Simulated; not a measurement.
# Mg2Co (P-4m2): convergence with k mesh

Aim: find how far k mesh must go before the results for Mg2Co settle, at r2SCAN. This setting moves, with any that are tied to it; all else stays.

Everything below comes from runs of the program. Logs are shortened: lines on timing, memory, paths and dates and some standing lists are left out, and cuts for length are marked.

## 1. The structure

Symmetry: P-4m2, No. 115, tetragonal system. Conventional cell: a = 3.156 Å, b = 3.156 Å, c = 4.679 Å, α = 90.00°, β = 90.00°, γ = 90.00°. Mg (site symmetry 2mm) is surrounded by 2 Co at 2.04 Å. Co (site symmetry -4m2) is surrounded by 4 Mg at 2.04 Å.

The cell was built by a generator and needn't be a form met in nature.

## 2. With k mesh 3 × 3 × 2

File input.yaml:

```yaml
crystal:
  lattice:
    - [3.15568496, 0.0, 0.0]
    - [0.0, 3.15568496, 0.0]
    - [0.0, 0.0, 4.67917876]
  atoms:
    - { symbol: Mg, position: [0.5, 0.0, 0.777762] }
    - { symbol: Mg, position: [0.0, 0.5, 0.222238] }
    - { symbol: Co, position: [0.0, 0.0, 0.5], spin: 2.0 }
hamiltonian:
  xc: r2scan
  pseudopotentials: { kind: paw, level: accurate }
magnetization:
  spin_polarized: true
kpoints:
  mp_grid: { grid: [3, 3, 2] }
scf:
  occupations: { method: gaussian, width: 0.1 }
output:
  forces: true
  stress: true
  eigenvalues: true
```

Potentials or basis: built-in PAW earlier set.

Command:

```bash
dft run input.yaml --threads 2 --pin off --max-ram 5632MiB --backend cpu --events-out ev --progress --plain --runs-dir out
```

Log:

```text
Warning: RAYON_NUM_THREADS=2 ignored (pool sized by the plan → 2); use --threads N
Engine: dft, aarch64-unknown-linux-gnu
Pseudopotentials: kind: paw, level: accurate
Pseudopotential: Mg, paw, valence charge 10, recommended cutoff 760 eV (high), Mg.paw
Pseudopotential: Co, paw, valence charge 17, recommended cutoff 1000 eV (high), Co.paw
Functional definition: r2SCAN
  parameter k0 = 0.174
  parameter k1 = 0.065
  parameter a1 = 4.9479
  exchange = r2scan_x(k0 = k0, k1 = k1, a1 = a1)
  correlation = r2scan_c
Crystal: 3 atoms, lattice volume = 46.597 Å³
Basis set: ecut = 1000 eV, 3365 PW (Γ), exchange–correlation on 144×144×200 points (64 copies of the dense FFT grid, shifted against one another)
Bands: 24, of which v1, the nominal top of the filled ones, is band 19 counted from 1 (18 counted from 0)
Symmetry: 8 space group operations
Space group: P-4m2 (ITA 115), of the structure as read, at distance tolerance 3.6e-5 Å
Magnetic group: BNS 115.283 (UNI 943), of the structure as read, at distance tolerance 3.6e-5 Å
k-points: 6 of 18
Non-local potential: Mg, projectors of the file, l = 0: 2, l = 1: 3, l = 2: 1, l = 3: 1
Non-local potential: Co, projectors of the file, l = 0: 3, l = 1: 3, l = 2: 3, l = 3: 2, l = 4: 1
PAW form: soft (Blöchl's): semilocal exchange-correlation on the pseudo side does not see the compensation charge
PAW frozen core: Mg, regenerated for the run's functional (the file was generated under x = pbe(κ = 0.804, μ = 0.2195149727645171), c = pbe(β = 0.06672455060314922))
PAW frozen core: Co, regenerated for the run's functional (the file was generated under x = pbe(κ = 0.804, μ = 0.2195149727645171), c = pbe(β = 0.06672455060314922))
PAW one-centre angular grid: Mg, 302 points (default); XC on 160 Gauss nodes
PAW one-centre angular grid: Co, 590 points (default); XC on 185 of its mesh's 805 points in the sphere
Initial density: superposition of atomic densities (chi_scale 0.1, normalization cell, long waves kept (reshape's long-wave potential 0.00 eV rms))
Starting moments: Σ|m| = 2 μB on 1 of 3 sites
Initial wavefunctions: pseudopotential atomic-orbital guess
Functional: x = r2scan, c = r2scan; τ floored in thin density (d = 2e-4 eV/Å³)
SCF iter   1: F=—  HF=-8977.774654 eV  |F-HF|=—  |Δ(HF+E_count)|=         —  Δρ=8.56e-2 (↑2.55e-2 ↓8.56e-2)  dr2=4.75e0  dr2_τ=3.91e-1  dr2_m=1.05e0  M=0.556 μB ∫|m|=1.305 μB  β_m=0.42  ethr=3.10e-3  ⟨swp⟩=5.2  Hψ=1190  notcnv=0
Mixer restart at iter 1: flushing history
preconditioner: auto → none  [insulator: Δε(μ)=0.131 eV  Ē_g=7.555 eV  σ=0.100 eV  W_gap=0.63  n_scr=14 (ndim 8)  ℏωp=19.6 eV  f_vac=0.000  D(μ)=2.57/eV (n_scr^D=28)  ε∞_Penn≈7.7]
SCF iter   2: F=—  HF=-8979.115847 eV  |F-HF|=—  |Δ(HF+E_count)|=    1.34e0  Δρ=4.88e-2 (↑4.88e-2 ↓2.44e-2)  dr2=5.31e-1  dr2_τ=8.98e-2  dr2_m=3.67e-1  M=0.557 μB ∫|m|=1.372 μB  β_m=0.48  ethr=3.10e-3  ⟨swp⟩=3.0  Hψ=678  notcnv=0  defer=14  κ⁻¹=1.0e0(r=1)
SCF iter   3: F=—  HF=-8978.975941 eV  |F-HF|=—  |Δ(HF+E_count)|=   1.40e-1  Δρ=2.71e-2 (↑1.78e-2 ↓2.71e-2)  dr2=1.89e-1  dr2_τ=1.45e-2  dr2_m=1.72e-1  M=0.544 μB ∫|m|=1.274 μB  β_m=1.00  ethr=1.43e-3  ⟨swp⟩=2.2  Hψ=525  notcnv=0  defer=14  κ⁻¹=3.9e-2(r=2)
SCF iter   4: F=—  HF=-8979.445506 eV  |F-HF|=—  |Δ(HF+E_count)|=         —  Δρ=3.32e-2 (↑2.43e-2 ↓3.32e-2)  dr2=8.92e-2  dr2_τ=6.14e-2  dr2_m=3.38e-1  M=0.129 μB ∫|m|=0.752 μB  β_m=0.39  ethr=5.10e-4  ⟨swp⟩=2.8  Hψ=493  notcnv=0  defer=14
Mixer restart at iter 4: flushing history
SCF iter   5: F=—  HF=-8979.526454 eV  |F-HF|=—  |Δ(HF+E_count)|=   8.09e-2  Δρ=2.36e-2 (↑2.36e-2 ↓2.01e-2)  dr2=1.37e-2  dr2_τ=8.50e-3  dr2_m=1.92e-1  M=0.112 μB ∫|m|=0.654 μB  β_m=0.46  ethr=2.41e-4  ⟨swp⟩=2.1  Hψ=449  notcnv=0  defer=14  κ⁻¹=1.0e0(r=1)
SCF iter   6: F=—  HF=-8979.516960 eV  |F-HF|=—  |Δ(HF+E_count)|=   9.49e-3  Δρ=1.48e-2 (↑1.01e-2 ↓1.48e-2)  dr2=1.64e-2  dr2_τ=3.72e-3  dr2_m=6.29e-2  M=0.111 μB ∫|m|=0.541 μB  β_m=0.30  ethr=3.70e-5  ⟨swp⟩=2.1  Hψ=564  notcnv=0  defer=14  κ⁻¹=4.5e-1(r=2)
[... 7 lines left out ...]
SCF iter  14: F=—  HF=-8979.541894 eV  |F-HF|=—  |Δ(HF+E_count)|=   7.20e-8  Δρ=9.77e-6 (↑8.40e-6 ↓9.77e-6)  dr2=2.21e-8  dr2_τ=7.06e-9  dr2_m=1.85e-8  M=0.111 μB ∫|m|=0.201 μB  β_m=1.00  ethr=2.41e-10  ⟨swp⟩=2.8  Hψ=533  notcnv=0  defer=16  κ⁻¹=2.5e-7(r=8)
SCF iter  15: F=—  HF=-8979.541894 eV  |F-HF|=—  |Δ(HF+E_count)|=   1.16e-7  Δρ=4.28e-6 (↑4.28e-6 ↓3.18e-6)  dr2=3.26e-9  dr2_τ=4.05e-10  dr2_m=3.89e-9  M=0.111 μB ∫|m|=0.202 μB  β_m=1.00  ethr=5.98e-11  ⟨swp⟩=3.0  Hψ=563  notcnv=0  defer=16  κ⁻¹=1.3e-6(r=8)
SCF iter  16: F=—  HF=-8979.541894 eV  |F-HF|=—  |Δ(HF+E_count)|=   1.16e-7  Δρ=1.73e-6 (↑1.73e-6 ↓1.69e-6)  dr2=5.01e-10  dr2_τ=9.04e-11  dr2_m=7.10e-10  M=0.111 μB ∫|m|=0.202 μB  β_m=1.00  ethr=8.80e-12  ⟨swp⟩=2.9  Hψ=531  notcnv=0  defer=16  κ⁻¹=1.3e-6(r=8)
SCF iter  17: F=—  HF=-8979.541894 eV  |F-HF|=—  |Δ(HF+E_count)|=   6.23e-8  Δρ=9.09e-7 (↑7.86e-7 ↓9.09e-7)  dr2=6.98e-11  dr2_τ=3.21e-11  dr2_m=2.67e-10  M=0.111 μB ∫|m|=0.202 μB  β_m=1.00  ethr=1.35e-12  ⟨swp⟩=7.0  Hψ=1365  notcnv=0  κ⁻¹=8.4e-8(r=8)
SCF iter  18: F=—  HF=-8979.541894 eV  |F-HF|=—  |Δ(HF+E_count)|=   5.53e-9  Δρ=6.62e-7 (↑6.53e-7 ↓6.62e-7)  dr2=7.76e-12  dr2_τ=2.97e-11  dr2_m=1.80e-10  M=0.111 μB ∫|m|=0.202 μB  β_m=1.00  ethr=1.00e-12  ⟨swp⟩=3.7  Hψ=788  notcnv=0  κ⁻¹=8.2e-8(r=8)
SCF iter  19: F=-8979.541894 eV  HF=-8979.541894 eV  |F-HF|=2.91e-11  |Δ(HF+E_count)|=  1.46e-10  Δρ=4.21e-7 (↑4.21e-7 ↓2.34e-7)  dr2=1.76e-11  dr2_τ=8.35e-12  dr2_m=4.53e-11  M=0.111 μB ∫|m|=0.202 μB  ethr=1.00e-12  ⟨swp⟩=2.2  Hψ=570  notcnv=0
SCF 1 converged in 19 iterations: F = -8979.541894 eV  dr2 = 1.76e-11
this state was not tested for a lower state beside it, because the mixer in use, unlike msr1, does not test its closes by its own steps (another_mixer; see scf.mixing.algorithm and scf.lower_state_search)
SCF converged after 19 iterations
Magnetization: 0.1111 μB (18.5555 up, 18.4445 down)
Absolute magnetization: 0.2019 μB (∫|ρ↑−ρ↓|, with the PAW one-centre terms)
Spin contamination: 0.0018 ħ² per cell (⟨S²⟩ above its minimum at these occupations)
Per-site moments (μB) at R_I (Å): [(-0.002626283516567252, 0.843237370679995), (-0.002626283516567014, 0.843237370679995), (0.14885050366207078, 0.843237370679995)]
Free energy (F): -8979.541894 eV
Harris-Foulkes:  -8979.541894 eV  (|F-HF|=2.91e-11)
Internal energy: -8979.541711 eV  (E = F + TS)
E sigma→0 (E₀):  -8979.541803 eV
Entropy (-TS):   -0.000183 eV (-0.061 meV/atom)
Fermi energy:    9.761490 eV
--- Per-component energies (eV) ---
  E_band       = -1042.898552
  E_kinetic    = 1099.618426
  E_local      = -7462.438206  (includes V_loc(G=0)·N_el)
  E_nonlocal   = 383.713039
  E_hartree    = 2778.639351
  E_xc         = -274.492898
  E_vxc        = -414.727236  (∫ρ·V_xc dr)
  E_paw        = -1924.162821  (= ΣΔE_a)
  E_vpaw       = -242.566038  (= ΣTr[D̂ρ^β])
  E_aug_tail   = -0.000026  (compensation charges beyond the density's cutoff)
  E_vtau       = 36.222467  (kinetic-family band-sum trace: ∫τ·v_τ [+ j·A + Jᵃ·Aᵃ] dr)
  E_ewald      = -3580.062185
  E_core_change = -0.356390  (= ΣΔE_core)
  E_smearing   = -0.000183  (= −TS)
  E_closure    = 0.000000  (closes the sum)
  Σ components = -8979.541894   (vs F -8979.541894, Δ=0.00e0)
--- Forces (eV/Å), atoms counted from 1 ---
  atom   1  Mg     0.00000000     0.00000000     4.11059275
  atom   2  Mg     0.00000000     0.00000000    -4.11059275
  atom   3  Co     0.00000000     0.00000000     0.00000000
  max |Σ_I F_I| component: 8.88e-16 eV/Å
--- Stress (GPa, compression-positive) ---
       24.630197       0.000000       0.000000
        0.000000      24.630197       0.000000
        0.000000       0.000000      38.318829
  P = ⅓ Tr σ = 29.1931 GPa (291.931 kbar)
--- Band table (eV; the first three rows and the last of 12) ---
  k-point 0 ↑: bands = ["-87.1160", "-68.5829", "-68.5814", "-49.1441", "-49.1441", "-49.0607", "-33.7405", "-33.7091", "-33.7091", "-33.7043", "-33.6721", "-33.6721", "1.9565", "7.1428", "8.2978", "9.1029", "9.1029", "9.4585", "9.5175", "10.8436", "16.9507", "16.9507", "17.6188", "21.8919"]
  k-point 1 ↑: bands = ["-87.1160", "-68.5853", "-68.5790", "-49.1441", "-49.1441", "-49.0607", "-33.7291", "-33.7162", "-33.7100", "-33.7100", "-33.6712", "-33.6712", "3.7860", "3.8097", "8.3582", "8.5088", "9.0688", "9.0688", "9.4610", "16.9688", "17.9787", "18.3094", "18.3094", "18.9407"]
  k-point 2 ↑: bands = ["-87.1153", "-68.5823", "-68.5811", "-49.1522", "-49.1432", "-49.0634", "-33.7305", "-33.7231", "-33.7108", "-33.7073", "-33.6852", "-33.6716", "3.7321", "7.8034", "8.0761", "8.4199", "9.0747", "9.1480", "10.4100", "11.5105", "12.0619", "15.9031", "17.4190", "18.7074"]
  k-point 5 ↓: bands = ["-86.8894", "-68.5843", "-68.5827", "-48.9489", "-48.8763", "-48.8761", "-33.7306", "-33.7301", "-33.7159", "-33.7122", "-33.6940", "-33.6846", "6.7885", "6.9671", "8.5596", "8.8097", "9.2510", "9.3837", "9.4234", "11.7191", "13.2410", "13.9283", "14.4740", "17.8696"]
```

It took 15 s on 2 threads of Arm Neoverse V2, shared host; peak memory 0.63 GiB.

Results:

```yaml
Free_energy: -8979.5419 eV
Pressure: 29.2 GPa
Largest_force: 4.111 eV/Å
Band_gap_on_the_k_mesh: none (metal or under the smearing width)
Net_moment: 0.11 μB per cell
Absolute_moment: 0.20 μB per cell
Site_moments: Mg -0.00; Co +0.15 μB
```

## 3. With k mesh 4 × 4 × 3

input.yaml: that of step 2 with these lines changed.

```diff
@@ -15,3 +15,3 @@
 kpoints:
-  mp_grid: { grid: [3, 3, 2] }
+  mp_grid: { grid: [4, 4, 3] }
 scf:
```

Potentials or basis: built-in PAW earlier set.

Command:

```bash
dft run input.yaml --threads 2 --pin off --max-ram 5632MiB --backend cpu --events-out ev --progress --plain --runs-dir out
```

It took 24 s on 2 threads of Arm Neoverse V2, shared host; peak memory 0.64 GiB.

Results:

* Free energy: -8979.4056 eV
* Pressure: 30.1 GPa
* Largest force: 4.352 eV/Å
* Band gap on the k mesh: none (metal or under the smearing width)
* Net moment: 0.29 μB per cell
* Absolute moment: 0.49 μB per cell
* Site moments: Mg -0.00; Co +0.37 μB

## 4. With k mesh 5 × 5 × 3

input.yaml: that of step 3 with these lines changed.

```diff
@@ -15,3 +15,3 @@
 kpoints:
-  mp_grid: { grid: [4, 4, 3] }
+  mp_grid: { grid: [5, 5, 3] }
 scf:
```

Command:

```bash
dft run input.yaml --threads 2 --pin off --max-ram 5632MiB --backend cpu --events-out ev --progress --plain --runs-dir out
```

Wall time 27 s (2 threads of Arm Neoverse V2, shared host); peak memory 0.64 GiB.

What came out:

```
Free energy            : -8979.3800 eV
Pressure               : 30.3 GPa
Largest force          : 4.357 eV/Å
Band gap on the k mesh : none (metal or under the smearing width)
Net moment             : 0.14 μB per cell
Absolute moment        : 0.27 μB per cell
Site moments           : Mg -0.00; Co +0.20 μB
```

## 5. With k mesh 6 × 6 × 4

input.yaml: that of step 4 with these lines changed.

```diff
@@ -15,3 +15,3 @@
 kpoints:
-  mp_grid: { grid: [5, 5, 3] }
+  mp_grid: { grid: [6, 6, 4] }
 scf:
```

Command:

```bash
dft run input.yaml --threads 2 --pin off --max-ram 5632MiB --backend cpu --events-out ev --progress --plain --runs-dir out
```

Run time: 64 s. Hardware: 2 threads of Arm Neoverse V2, shared host; peak memory 0.69 GiB.

What came out:

```
Free energy            : -8979.3827 eV
Pressure               : 30.1 GPa
Largest force          : 4.409 eV/Å
Band gap on the k mesh : none (metal or under the smearing width)
Net moment             : 0.05 μB per cell
Absolute moment        : 0.13 μB per cell
Site moments           : Mg -0.00; Co +0.09 μB
```

## 6. With k mesh 8 × 8 × 5

input.yaml: that of step 5 with these lines changed.

```diff
@@ -15,3 +15,3 @@
 kpoints:
-  mp_grid: { grid: [6, 6, 4] }
+  mp_grid: { grid: [8, 8, 5] }
 scf:
```

Potentials or basis: built-in PAW earlier set.

Command:

```bash
dft run input.yaml --threads 2 --pin off --max-ram 5632MiB --backend cpu --events-out ev --progress --plain --runs-dir out
```

Wall time 99 s (2 threads of Arm Neoverse V2, shared host); peak memory 0.75 GiB.

Results (log left out):

- Free energy: -8979.3758 eV
- Pressure: 30.2 GPa
- Largest force: 4.377 eV/Å
- Band gap on the k mesh: none (metal or under the smearing width)
- Net moment: 0.03 μB per cell
- Absolute moment: 0.06 μB per cell
- Site moments: Mg -0.00; Co +0.04 μB

## 7. With k mesh 10 × 10 × 7

input.yaml: that of step 6 with these lines changed.

```diff
@@ -15,3 +15,3 @@
 kpoints:
-  mp_grid: { grid: [8, 8, 5] }
+  mp_grid: { grid: [10, 10, 7] }
 scf:
```

Command:

```bash
dft run input.yaml --threads 2 --pin off --max-ram 5632MiB --backend cpu --events-out ev --progress --plain --runs-dir out
```

Run time: 3.4 min. Hardware: 2 threads of Arm Neoverse V2, shared host; peak memory 0.94 GiB.

It converged, with:

```yaml
Free_energy: -8979.3788 eV
Pressure: 30.1 GPa
Largest_force: 4.370 eV/Å
Band_gap_on_the_k_mesh: none (metal or under the smearing width)
Net_moment: 0.00 μB per cell
Absolute_moment: 0.00 μB per cell
```

## 8. With k mesh 12 × 12 × 8

input.yaml: that of step 7 with these lines changed.

```diff
@@ -15,3 +15,3 @@
 kpoints:
-  mp_grid: { grid: [10, 10, 7] }
+  mp_grid: { grid: [12, 12, 8] }
 scf:
```

Command:

```bash
dft run input.yaml --threads 2 --pin off --max-ram 5632MiB --backend cpu --events-out ev --progress --plain --runs-dir out
```

Run time: 4.6 min. Hardware: 2 threads of Arm Neoverse V2, shared host; peak memory 1.2 GiB.

The run converged. Its results:

| Quantity | Value |
| --- | --- |
| Free energy | -8979.3767 eV |
| Pressure | 30.1 GPa |
| Largest force | 4.360 eV/Å |
| Band gap on the k mesh | none (metal or under the smearing width) |
| Net moment | 0.00 μB per cell |
| Absolute moment | 0.00 μB per cell |

## 9. With k mesh 14 × 14 × 9

input.yaml: that of step 8 with these lines changed.

```diff
@@ -15,3 +15,3 @@
 kpoints:
-  mp_grid: { grid: [12, 12, 8] }
+  mp_grid: { grid: [14, 14, 9] }
 scf:
```

Potentials or basis: built-in PAW earlier set.

Command:

```bash
dft run input.yaml --threads 2 --pin off --max-ram 5632MiB --backend cpu --events-out ev --progress --plain --runs-dir out
```

Wall time 2.1 min (2 threads of Arm Neoverse V2, shared host).

The calculation hadn't finished when its time ran out.

## 10. Result

```csv
k mesh,"energy less the tightest run, at zero smearing (meV/atom)",pressure (GPa),largest force (eV/Å),absolute moment (μB),SCF cycles,CPU time (s),peak memory (GiB)
3 × 3 × 2,-55.79,29.19,4.111,0.20,19,29,0.63
4 × 4 × 3,-9.75,30.14,4.352,0.49,19,47,0.64
5 × 5 × 3,-0.34,30.34,4.357,0.27,21,53,0.64
6 × 6 × 4,-2.23,30.13,4.409,0.13,26,130,0.69
8 × 8 × 5,0.47,30.18,4.377,0.06,27,200,0.75
10 × 10 × 7,-0.57,30.14,4.370,0.00,30,400,0.94
12 × 12 × 8,0.00,30.12,4.360,0.00,25,540,1.2
14 × 14 × 9,timed out after 130 s,-,-,-,-,-,-
```

Against the tightest run, the energy stays within 1 meV/atom from 8 × 8 × 5 on; the pressure stays within 0.1 GPa from 6 × 6 × 4 on; the absolute moment stays within 0.02 μB from 10 × 10 × 7 on. Not settled before the last step: the largest force (to 0.005 eV/Å). Meshes of other sizes hit other points, so gaps and Fermi surfaces needn't settle smoothly. The tightest run that finished is the yardstick and may itself not be fully converged.

Caveats: the magnetic or orbital state may not be the lowest; the starting moments collapsed, and a magnetic state may lie lower; the pressure on the cell as given is tens of GPa; the PAW data sets come from PBE, with cores solved anew for the run's functional, which leaves a small shift of forces and pressure; forces of over 1 eV/Å show positions far from the minimum, so gaps and moduli don't describe the material at rest; the starting moments weren't kept.
